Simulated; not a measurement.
# Lu2Al: from a guess to a relaxed structure

The task: take a trial cell of Lu2Al to zero force and stress.

Computed with an electronic-structure code (DFT PBE, scalar-relativistic, plane waves, PAW, unless a step's input says otherwise).

## 1. The system as given

The structure is cubic, space group Fm-3m (No. 225). The conventional cell has a = 6.551 Å, b = 6.551 Å, c = 6.551 Å, α = 90.00°, β = 90.00°, γ = 90.00°. Around Lu (site symmetry -43m) lie 4 Al at 2.84 Å. Al (site symmetry m-3m) has 8 Lu at 2.84 Å as nearest neighbours.

As a file:

```
Lu Al
1.0
     0.00000    3.27531    3.27531
     3.27531    0.00000    3.27531
     3.27531    3.27531    0.00000
Lu Al
2 1
Direct
  0.25000 0.25000 0.25000
  0.75000 0.75000 0.75000
  0.00000 0.00000 0.00000
```

A structure generator made this guess: random cell by space group and Wyckoff sites (Fm-3m, No. 225). Its size is a rough estimate.

## 2. The guess as it stands, on a coarse mesh

input.yaml

```yaml
crystal:
  lattice:
    - [0.0, 3.27531091, 3.27531091]
    - [3.27531091, 0.0, 3.27531091]
    - [3.27531091, 3.27531091, 0.0]
  atoms:
    - { symbol: Lu, position: [0.25, 0.25, 0.25] }
    - { symbol: Lu, position: [0.75, 0.75, 0.75] }
    - { symbol: Al, position: [0.0, 0.0, 0.0] }
basis:
  ecutwfc: 420
kpoints:
  mp_grid: { grid: [4, 4, 4] }
hamiltonian:
  xc: pbe
scf:
  occupations: { method: gaussian, width: 0.1 }
  lower_state_search: "off"
output:
  forces: true
  stress: true
  eigenvalues: true
```

Run with:

```sh
dft run input.yaml --threads 1 --pin off --max-ram 2048MiB --backend cpu --events-out ev --progress --plain --runs-dir out
```

Standard output, shortened:

```text
Warning: RAYON_NUM_THREADS=1 ignored (pool sized by the plan → 1); use --threads N
[...]
Pseudopotentials: kind: paw
Pseudopotential: Lu, paw, valence charge 25, recommended cutoff 420 eV (normal), Lu.paw
Pseudopotential: Al, paw, valence charge 3, recommended cutoff 420 eV (normal), Al.paw
Functional definition: PBE
[...]
Crystal: 3 atoms, lattice volume = 70.273 Å³
Basis set: ecut = 420 eV, 1363 PW (Γ), exchange–correlation on 64×64×64 points (8 copies of the dense FFT grid, shifted against one another)
Bands: 32, of which v1, the nominal top of the filled ones, is band 27 counted from 1 (26 counted from 0)
Symmetry: 48 space group operations
Space group: Fm-3m (ITA 225), of the structure as read, at distance tolerance 4.1e-5 Å
k-points: 8 of 64
[...]
SCF iter   1: F=—  HF=-30001.793848 eV  |F-HF|=—  |Δ(HF+E_count)|=         —  Δρ=3.02e-3  dr2=7.12e-3  ethr=1.77e-3  ⟨swp⟩=6.5  Hψ=1207  notcnv=0
[...]
SCF iter   6: F=-30001.789192 eV  HF=-30001.789192 eV  |F-HF|=8.01e-9  |Δ(HF+E_count)|=   1.42e-7  Δρ=1.08e-5  dr2=5.35e-8  ethr=1.89e-10  ⟨swp⟩=9.1  Hψ=1926  notcnv=0
[...]
SCF converged after 6 iterations
Free energy (F): -30001.789192 eV
[...]
E sigma→0 (E₀):  -30001.784823 eV
Entropy (-TS):   -0.008738 eV (-2.913 meV/atom)
Fermi energy:    12.807387 eV
[...]
--- Forces (eV/Å), atoms counted from 1 ---
  atom   1  Lu     0.00000000    -0.00000000     0.00000000
  atom   2  Lu     0.00000000    -0.00000000     0.00000000
  atom   3  Al    -0.00000000    -0.00000000    -0.00000000
[...]
--- Stress (GPa, compression-positive) ---
       13.720506      -0.000000      -0.000000
       -0.000000      13.720506       0.000000
        0.000000       0.000000      13.720506
  P = ⅓ Tr σ = 13.7205 GPa (137.205 kbar)
--- Band table (eV; the first three rows and the last of 8) ---
[...]
```

Wall time 1.8 s (1 thread of Arm Neoverse V1, shared host); peak memory 0.3 GiB.

From the probe: pressure 13.7 GPa, largest force 0.00 eV/Å, gap on this mesh none (metal). A guess like this is first relaxed loosely on the coarse mesh.

## 3. Coarse relaxation

Edit input.yaml of step 2 so:

```diff
@@ -22 +22,6 @@
   eigenvalues: true
+relax:
+  adjacent_minimum: "off"
+  f_tol: 0.04
+  max_steps: 70
+  cell: { stress_tol: 0.4 }
```

Run with:

```sh
dft run input.yaml --threads 1 --pin off --max-ram 2048MiB --backend cpu --events-out ev --progress --plain --runs-dir out
```

Standard output:

```text
Warning: RAYON_NUM_THREADS=1 ignored (pool sized by the plan → 1); use --threads N
Engine: dft, aarch64-unknown-linux-gnu
[... 4 set-up lines as earlier in the session ...]
  parameter kappa = 0.804
  parameter beta = 0.06672455060314922
  exchange = pbe_x(kappa = kappa, mu = beta*pi^2/3)
  correlation = pbe_c(beta = beta)
Crystal: 3 atoms, lattice volume = 70.273 Å³
Basis set: ecut = 420 eV, 1363 PW (Γ), exchange–correlation on 64×64×64 points (8 copies of the dense FFT grid, shifted against one another)
Bands: 32, of which v1, the nominal top of the filled ones, is band 27 counted from 1 (26 counted from 0)
[... 2 set-up lines as earlier in the session ...]
k-points: 8 of 64
Non-local potential: Lu, projectors of the file, l = 0: 3, l = 1: 2, l = 2: 2, l = 3: 3
Non-local potential: Al, projectors of the file, l = 0: 2, l = 1: 2, l = 2: 1
PAW form: soft (Blöchl's): semilocal exchange-correlation on the pseudo side does not see the compensation charge
PAW one-centre angular grid: Lu, 590 points (default); XC on 64 Gauss nodes
PAW one-centre angular grid: Al, 110 points (default); XC on 64 Gauss nodes
Initial density: superposition of atomic densities (neutral atoms: chi_scale 0, normalization atom), corrected by the library's trained network
Initial wavefunctions: pseudopotential atomic-orbital guess
Functional: x = pbe(κ = 0.804, μ = 0.2195149727645171), c = pbe(β = 0.06672455060314922)
SCF iter   1: F=—  HF=-30001.793848 eV  |F-HF|=—  |Δ(HF+E_count)|=         —  Δρ=3.02e-3  dr2=7.12e-3  ethr=1.77e-3  ⟨swp⟩=6.5  Hψ=1207  notcnv=0
preconditioner: auto → none  [insulator: Δε(μ)=0.157 eV  Ē_g=11.888 eV  σ=0.100 eV  W_gap=0.72  n_scr=14 (ndim 8)  ℏωp=31.0 eV  f_vac=0.000  D(μ)=1.76/eV (n_scr^D=14)  ε∞_Penn≈7.8]
SCF iter   2: F=—  HF=-30001.789198 eV  |F-HF|=—  |Δ(HF+E_count)|=   4.65e-3  Δρ=1.38e-3  dr2=1.23e-3  ethr=1.34e-5  ⟨swp⟩=2.9  Hψ=641  notcnv=0
SCF iter   3: F=—  HF=-30001.789211 eV  |F-HF|=—  |Δ(HF+E_count)|=   1.27e-5  Δρ=2.68e-4  dr2=3.02e-5  ethr=2.32e-6  ⟨swp⟩=2.1  Hψ=444  notcnv=0
SCF iter   4: F=—  HF=-30001.789170 eV  |F-HF|=—  |Δ(HF+E_count)|=   4.04e-5  Δρ=1.47e-4  dr2=1.30e-5  ethr=5.69e-8  ⟨swp⟩=3.1  Hψ=667  notcnv=0
SCF iter   5: F=—  HF=-30001.789192 eV  |F-HF|=—  |Δ(HF+E_count)|=   2.19e-5  Δρ=5.17e-5  dr2=1.33e-6  ethr=2.44e-8  ⟨swp⟩=3.0  Hψ=568  notcnv=0
SCF iter   6: F=-30001.789192 eV  HF=-30001.789192 eV  |F-HF|=8.01e-9  |Δ(HF+E_count)|=   1.42e-7  Δρ=1.08e-5  dr2=5.35e-8  ethr=1.89e-10  ⟨swp⟩=9.1  Hψ=1926  notcnv=0
SCF 1 converged in 6 iterations: F = -30001.789192 eV  dr2 = 5.35e-8
relax step   1: F+E_penalty+E_count = -30001.78919224 eV  Δ(F+E_penalty+E_count) = +0.000e0 eV  max|allowed force component| = 2.159e-17 eV/Å  Δτ_max = 0.0000 Å  P = +13.721 GPa  Ω = 70.273 Å³  (6 SCF iters, dr2 threshold 1.00e-7 eV, accepted)
Crystal: 3 atoms, lattice volume = 81.197 Å³
Basis set: ecut = 420 eV, 1591 PW (Γ), exchange–correlation on 64×64×64 points (8 copies of the dense FFT grid, shifted against one another)
Initial density: handed on by an earlier stage of this run
Initial wavefunctions: those handed on with the density
iter 1 solved again at ethr=4.83e-5 eV; its pass at ethr=3.10e-3 eV (dr2=2.56e-2 eV) is discarded
SCF iter   1: F=—  HF=-30002.311284 eV  |F-HF|=—  |Δ(HF+E_count)|=         —  Δρ=5.81e-3  dr2=2.53e-2  ethr=4.83e-5  ⟨swp⟩=2.9  Hψ=2305  notcnv=0
preconditioner: auto → Kerker (q_TF=auto, 2.541 Å⁻¹)  [metal: Δε(μ)=0.071 eV  Ē_g=12.043 eV  σ=0.100 eV  W_gap=0.39  n_scr=14 (ndim 8)  ℏωp=28.8 eV  f_vac=0.000  D(μ)=2.30/eV (n_scr^D=14)]
SCF iter   2: F=—  HF=-30002.304538 eV  |F-HF|=—  |Δ(HF+E_count)|=   6.75e-3  Δρ=2.07e-3  dr2=6.33e-3  ethr=4.77e-5  ⟨swp⟩=3.4  Hψ=635  notcnv=0
SCF iter   3: F=—  HF=-30002.302229 eV  |F-HF|=—  |Δ(HF+E_count)|=   2.31e-3  Δρ=2.09e-3  dr2=4.49e-3  ethr=1.19e-5  ⟨swp⟩=3.9  Hψ=734  notcnv=0
SCF iter   4: F=—  HF=-30002.301371 eV  |F-HF|=—  |Δ(HF+E_count)|=   8.58e-4  Δρ=6.50e-4  dr2=7.30e-4  ethr=8.46e-6  ⟨swp⟩=3.4  Hψ=665  notcnv=0
SCF iter   5: F=—  HF=-30002.301165 eV  |F-HF|=—  |Δ(HF+E_count)|=   2.06e-4  Δρ=1.71e-4  dr2=3.72e-5  ethr=1.38e-6  ⟨swp⟩=2.5  Hψ=521  notcnv=0
SCF iter   6: F=—  HF=-30002.301145 eV  |F-HF|=—  |Δ(HF+E_count)|=   2.03e-5  Δρ=9.36e-5  dr2=1.39e-5  ethr=7.01e-8  ⟨swp⟩=2.9  Hψ=555  notcnv=0
SCF iter   7: F=—  HF=-30002.301145 eV  |F-HF|=—  |Δ(HF+E_count)|=   5.09e-7  Δρ=3.39e-5  dr2=1.15e-6  ethr=2.63e-8  ⟨swp⟩=3.0  Hψ=622  notcnv=0
SCF iter   8: F=-30002.301145 eV  HF=-30002.301145 eV  |F-HF|=7.40e-8  |Δ(HF+E_count)|=   1.77e-7  Δρ=1.19e-5  dr2=1.42e-7  ethr=5.66e-10  ⟨swp⟩=12.2  Hψ=1852  notcnv=0
SCF 2 converged in 8 iterations: F = -30002.301145 eV  dr2 = 1.42e-7
relax step   2: F+E_penalty+E_count = -30002.30114512 eV  Δ(F+E_penalty+E_count) = -5.120e-1 eV  max|allowed force component| = 6.091e-17 eV/Å  Δτ_max = 0.0000 Å  P = +2.671 GPa  Ω = 81.197 Å³  energy of the carried Pulay correction = -3.430e-3 eV  (8 SCF iters, dr2 threshold 3.00e-7 eV, accepted)
Crystal: 3 atoms, lattice volume = 84.362 Å³
Basis set: ecut = 420 eV, 1639 PW (Γ), exchange–correlation on 64×64×64 points (8 copies of the dense FFT grid, shifted against one another)
iter 1 solved again at ethr=1.26e-6 eV; its pass at ethr=3.10e-3 eV (dr2=6.68e-4 eV) is discarded
SCF iter   1: F=—  HF=-30002.332371 eV  |F-HF|=—  |Δ(HF+E_count)|=         —  Δρ=1.19e-3  dr2=6.96e-4  ethr=1.26e-6  ⟨swp⟩=3.9  Hψ=2103  notcnv=0
preconditioner: auto → Kerker (q_TF=auto, 2.525 Å⁻¹)  [metal: Δε(μ)=0.030 eV  Ē_g=11.959 eV  σ=0.100 eV  W_gap=0.17  n_scr=14 (ndim 8)  ℏωp=28.3 eV  f_vac=0.000  D(μ)=2.77/eV (n_scr^D=14)]
SCF iter   2: F=—  HF=-30002.332141 eV  |F-HF|=—  |Δ(HF+E_count)|=   2.30e-4  Δρ=4.29e-4  dr2=2.11e-4  ethr=1.26e-6  ⟨swp⟩=3.0  Hψ=621  notcnv=0
SCF iter   3: F=—  HF=-30002.332048 eV  |F-HF|=—  |Δ(HF+E_count)|=   9.30e-5  Δρ=4.26e-4  dr2=1.33e-4  ethr=3.98e-7  ⟨swp⟩=3.1  Hψ=623  notcnv=0
SCF iter   4: F=—  HF=-30002.331966 eV  |F-HF|=—  |Δ(HF+E_count)|=   8.17e-5  Δρ=2.16e-4  dr2=4.76e-5  ethr=2.51e-7  ⟨swp⟩=2.4  Hψ=478  notcnv=0
SCF iter   5: F=—  HF=-30002.331958 eV  |F-HF|=—  |Δ(HF+E_count)|=   8.05e-6  Δρ=4.03e-5  dr2=3.55e-6  ethr=8.97e-8  ⟨swp⟩=2.4  Hψ=465  notcnv=0
SCF iter   6: F=—  HF=-30002.331957 eV  |F-HF|=—  |Δ(HF+E_count)|=   6.47e-7  Δρ=1.16e-5  dr2=3.09e-7  ethr=6.70e-9  ⟨swp⟩=2.9  Hψ=525  notcnv=0
SCF iter   7: F=-30002.331957 eV  HF=-30002.331957 eV  |F-HF|=1.61e-8  |Δ(HF+E_count)|=   1.07e-8  Δρ=5.79e-6  dr2=3.15e-8  ethr=5.66e-10  ⟨swp⟩=9.1  Hψ=1560  notcnv=0
SCF 3 converged in 7 iterations: F = -30002.331957 eV  dr2 = 3.15e-8
relax step   3: F+E_penalty+E_count = -30002.33195729 eV  Δ(F+E_penalty+E_count) = -3.081e-2 eV  max|allowed force component| = 7.864e-17 eV/Å  Δτ_max = 0.0000 Å  P = +0.597 GPa  Ω = 84.362 Å³  energy of the carried Pulay correction = -4.334e-3 eV  (7 SCF iters, dr2 threshold 3.00e-7 eV, accepted)
Crystal: 3 atoms, lattice volume = 85.319 Å³
Basis set: ecut = 420 eV, 1687 PW (Γ), exchange–correlation on 64×64×64 points (8 copies of the dense FFT grid, shifted against one another)
iter 1 solved again at ethr=1.20e-6 eV; its pass at ethr=3.10e-3 eV (dr2=6.38e-4 eV) is discarded
SCF iter   1: F=—  HF=-30002.333634 eV  |F-HF|=—  |Δ(HF+E_count)|=         —  Δρ=3.43e-4  dr2=6.29e-5  ethr=1.20e-6  ⟨swp⟩=5.4  Hψ=1899  notcnv=0
preconditioner: auto → Kerker (q_TF=auto, 2.520 Å⁻¹)  [metal: Δε(μ)=0.051 eV  Ē_g=11.950 eV  σ=0.100 eV  W_gap=0.28  n_scr=14 (ndim 8)  ℏωp=28.1 eV  f_vac=0.000  D(μ)=2.80/eV (n_scr^D=14)]
SCF iter   2: F=—  HF=-30002.333559 eV  |F-HF|=—  |Δ(HF+E_count)|=   7.52e-5  Δρ=1.35e-4  dr2=1.99e-5  ethr=1.19e-7  ⟨swp⟩=3.1  Hψ=636  notcnv=0
SCF iter   3: F=—  HF=-30002.333554 eV  |F-HF|=—  |Δ(HF+E_count)|=   4.89e-6  Δρ=1.15e-4  dr2=1.08e-5  ethr=3.75e-8  ⟨swp⟩=3.5  Hψ=624  notcnv=0
SCF iter   4: F=—  HF=-30002.333552 eV  |F-HF|=—  |Δ(HF+E_count)|=   2.03e-6  Δρ=3.81e-5  dr2=2.43e-6  ethr=2.04e-8  ⟨swp⟩=3.5  Hψ=679  notcnv=0
SCF iter   5: F=-30002.333552 eV  HF=-30002.333552 eV  |F-HF|=3.68e-8  |Δ(HF+E_count)|=   5.53e-7  Δρ=8.12e-6  dr2=1.44e-7  ethr=5.66e-10  ⟨swp⟩=8.1  Hψ=1903  notcnv=0
SCF 4 converged in 5 iterations: F = -30002.333552 eV  dr2 = 1.44e-7
relax step   4: F+E_penalty+E_count = -30002.33355171 eV  Δ(F+E_penalty+E_count) = -1.594e-3 eV  max|allowed force component| = 9.714e-17 eV/Å  Δτ_max = 0.0000 Å  P = +0.031 GPa  Ω = 85.319 Å³  energy of the carried Pulay correction = -4.600e-3 eV  (5 SCF iters, dr2 threshold 3.00e-7 eV, accepted)
Basis set: ecut = 420 eV, 1687 PW (Γ), exchange–correlation on 72×72×72 points (8 copies of the dense FFT grid, shifted against one another)
Initial wavefunctions: pseudopotential atomic-orbital guess (no wavefunctions were taken with the density)
iter 1 solved again at ethr=4.13e-8 eV; its pass at ethr=3.10e-3 eV (dr2=2.19e-5 eV) is discarded
SCF iter   1: F=—  HF=-30002.342196 eV  |F-HF|=—  |Δ(HF+E_count)|=         —  Δρ=3.68e-4  dr2=1.53e-5  ethr=4.13e-8  ⟨swp⟩=5.6  Hψ=2300  notcnv=0
preconditioner: auto → Kerker (q_TF=auto, 2.520 Å⁻¹)  [metal: Δε(μ)=0.054 eV  Ē_g=11.944 eV  σ=0.100 eV  W_gap=0.29  n_scr=14 (ndim 8)  ℏωp=28.1 eV  f_vac=0.000  D(μ)=2.81/eV (n_scr^D=14)]
SCF iter   2: F=—  HF=-30002.342275 eV  |F-HF|=—  |Δ(HF+E_count)|=   7.91e-5  Δρ=2.28e-4  dr2=1.63e-5  ethr=2.88e-8  ⟨swp⟩=3.0  Hψ=579  notcnv=0
SCF iter   3: F=—  HF=-30002.342281 eV  |F-HF|=—  |Δ(HF+E_count)|=   5.36e-6  Δρ=1.57e-4  dr2=3.84e-6  ethr=2.88e-8  ⟨swp⟩=2.5  Hψ=558  notcnv=0
SCF iter   4: F=—  HF=-30002.342305 eV  |F-HF|=—  |Δ(HF+E_count)|=   2.39e-5  Δρ=9.42e-6  dr2=3.67e-8  ethr=7.25e-9  ⟨swp⟩=2.0  Hψ=455  notcnv=0
SCF iter   5: F=—  HF=-30002.342305 eV  |F-HF|=—  |Δ(HF+E_count)|=   5.82e-8  Δρ=4.30e-6  dr2=6.58e-9  ethr=6.92e-11  ⟨swp⟩=3.5  Hψ=616  notcnv=0
SCF iter   6: F=—  HF=-30002.342305 eV  |F-HF|=—  |Δ(HF+E_count)|=  8.55e-10  Δρ=6.93e-7  dr2=4.16e-10  ethr=3.62e-12  ⟨swp⟩=7.9  Hψ=1497  notcnv=0
SCF iter   7: F=-30002.342305 eV  HF=-30002.342305 eV  |F-HF|=1.27e-10  |Δ(HF+E_count)|=  3.75e-10  Δρ=2.81e-7  dr2=1.57e-10  ethr=1.00e-12  ⟨swp⟩=4.9  Hψ=1035  notcnv=0
SCF 5 converged in 7 iterations: F = -30002.342305 eV  dr2 = 1.57e-10
relax step   5: F+E_penalty+E_count = -30002.34230476 eV  Δ(F+E_penalty+E_count) = -8.753e-3 eV  max|allowed force component| = 9.714e-17 eV/Å  Δτ_max = 0.0000 Å  P = +0.118 GPa  Ω = 85.319 Å³  stress off target by 1.18e-1 GPa  SCF on the basis re-selected at this cell (its energy is not comparable with the rows above)  (7 SCF iters)
basis re-selected at this cell: Δ(F+E_penalty+E_count) = -8.753e-3 eV, ΔP = +0.087 GPa vs the last step (what re-selecting the basis moved, of the pressure what is left beyond the Pulay correction that the steps carried, after the strain that the cell walked since its last selection, with what the two solves' SCF thresholds leave and, on support functions, any second-order correction that the steps lacked; it is no measure of the basis error at this ecutwfc). The dense FFT grid was sized anew with the basis: this SCF ran on 36×36×36 points, the steps before it on 32×32×32, so part of this shift can come from that change (see relax.cell in the input reference). This SCF's stress stands 1.18e-1 GPa from its target on what of the cell is left free (relax.cell.stress_tol is 4.00e-1 GPa) and its largest allowed force component is 9.71e-17 eV/Å (relax.f_tol is 4.00e-2 eV/Å): within both
SCF converged after 7 iterations
Free energy (F): -30002.342305 eV
Harris-Foulkes:  -30002.342305 eV  (|F-HF|=1.27e-10)
Internal energy: -30002.328269 eV  (E = F + TS)
E sigma→0 (E₀):  -30002.335287 eV
Entropy (-TS):   -0.014036 eV (-4.679 meV/atom)
Fermi energy:    10.237474 eV
--- Per-component energies (eV) ---
  E_band       = -172.844813
  E_kinetic    = 854.447469
  E_local      = -15115.232287  (includes V_loc(G=0)·N_el)
  E_nonlocal   = 1164.332738
  E_hartree    = 6381.934243
  E_xc         = -473.452821
  E_vxc        = -541.923044  (∫ρ·V_xc dr)
  E_paw        = -15215.982812  (= ΣΔE_a)
  E_vpaw       = 701.661006  (= ΣTr[D̂ρ^β])
  E_aug_tail   = 0.000069  (compensation charges beyond the density's cutoff)
  E_ewald      = -7598.374867
  E_smearing   = -0.014036  (= −TS)
  E_closure    = 0.000000  (closes the sum)
  Σ components = -30002.342305   (vs F -30002.342305, Δ=0.00e0)
--- Forces (eV/Å), atoms counted from 1 ---
  atom   1  Lu    -0.00000000     0.00000000     0.00000000
  atom   2  Lu     0.00000000    -0.00000000    -0.00000000
  atom   3  Al     0.00000000    -0.00000000     0.00000000
  max |Σ_I F_I| component: 1.39e-17 eV/Å
--- Stress (GPa, compression-positive) ---
        0.118089      -0.000000       0.000000
       -0.000000       0.118089      -0.000000
       -0.000000      -0.000000       0.118089
  P = ⅓ Tr σ = 0.1181 GPa (1.181 kbar)
--- Band table (eV; the first three rows and the last of 8) ---
  k-point 0: bands = ["-46.2017", "-46.1771", "-16.9434", "-16.9434", "-16.9434", "-16.7636", "-16.7636", "-16.7636", "3.4027", "5.0528", "5.0528", "5.0528", "5.0586", "5.0586", "5.0586", "5.0655", "5.0655", "5.0655", "5.0712", "5.0904", "5.0904", "5.0904", "5.0907", "8.9530", "8.9530", "8.9530", "10.1947", "10.1947", "13.0228", "14.4402", "14.4402", "14.4402"]
  k-point 1: bands = ["-46.1980", "-46.1806", "-16.9219", "-16.9183", "-16.9183", "-16.7956", "-16.7912", "-16.7912", "4.0219", "5.0519", "5.0546", "5.0546", "5.0593", "5.0593", "5.0611", "5.0634", "5.0643", "5.0643", "5.0807", "5.0807", "5.0856", "5.0859", "5.0911", "8.1928", "9.2741", "9.2741", "10.5531", "10.5531", "12.5159", "13.4154", "13.4154", "13.4767"]
  k-point 2: bands = ["-46.1893", "-46.1893", "-16.8667", "-16.8613", "-16.8571", "-16.8571", "-16.8550", "-16.8550", "4.9125", "5.0554", "5.0554", "5.0556", "5.0571", "5.0625", "5.0625", "5.0655", "5.0655", "5.0677", "5.0677", "5.0726", "5.0740", "5.0757", "5.2565", "7.1306", "9.6590", "9.6590", "11.2482", "11.2482", "11.4337", "12.1871", "12.7202", "12.7202"]
  k-point 7: bands = ["-46.1893", "-46.1893", "-16.9880", "-16.9839", "-16.8582", "-16.8582", "-16.7338", "-16.7321", "4.9972", "5.0294", "5.0482", "5.0482", "5.0489", "5.0526", "5.0703", "5.0703", "5.0785", "5.0810", "5.0810", "5.0822", "5.0980", "5.0983", "5.7689", "7.7381", "7.7381", "9.4410", "10.4142", "11.3288", "11.3288", "12.6003", "12.9425", "12.9425"]
--- Relaxed structure (4 steps of the walk, 4 accepted, 1 SCFs on fresh bases) ---
  F+E_penalty+E_count = -30002.34230476 eV   max|allowed force component| = 9.714e-17 eV/Å   (the final SCF, on the basis selected at the relaxed cell)
  cell:  # Å, volume = 85.3188 Å³
    - [5.22275633371798e-34, 3.494124006854419, 3.494124006854419]
    - [3.494124006854419, 4.808757356045213e-34, 3.494124006854419]
    - [3.494124006854419, 3.494124006854419, -4.139989776727666e-35]
  atoms:
    - { symbol: Lu, position: [0.25000000000000006, 0.25000000000000006, 0.25000000000000006] }
    - { symbol: Lu, position: [0.7500000000000001, 0.7500000000000001, 0.7500000000000001] }
    - { symbol: Al, position: [3.1340350261019694e-35, 6.023064056678052e-36, -6.727456293814977e-35] }
```

Run time: 10 s. Hardware: 1 thread of Arm Neoverse V1, shared host; peak memory 0.34 GiB.

Relaxation path:

| step | E - E(step 1) (eV/cell) | largest force component (eV/Å) | pressure (GPa) | volume (Å³) |
| --- | --- | --- | --- | --- |
| 1 | 0.0000 | 0.0000 | 13.72 | 70.27 |
| 2 | -0.5120 | 0.0000 | 2.67 | 81.20 |
| 3 | -0.5428 | 0.0000 | 0.60 | 84.36 |
| 4 | -0.5444 | 0.0000 | 0.03 | 85.32 |
| 5 | -0.5531 | 0.0000 | 0.12 | 85.32 |

Step 1 is the start. Step 5 repeats the geometry before it on a plane-wave basis chosen anew for that cell, so its energy need not be comparable with the rows above.

Lengths and angles in the start's conventional setting:

|  | before | after | change |
| --- | --- | --- | --- |
| a (Å) | 6.551 | 6.988 | +6.7 % |
| b (Å) | 6.551 | 6.988 | +6.7 % |
| c (Å) | 6.551 | 6.988 | +6.7 % |
| volume (Å³/atom) | 23.42 | 28.44 | +21.4 % |
| shortest distance (Å) | 2.837 | 3.026 | +6.7 % |
| space group (0.01 Å) | Fm-3m | Fm-3m | same |

Forces and stress were held to the start's 48 operations: a distortion of lower symmetry was not tested.

(Continued in part 2 of 2.)
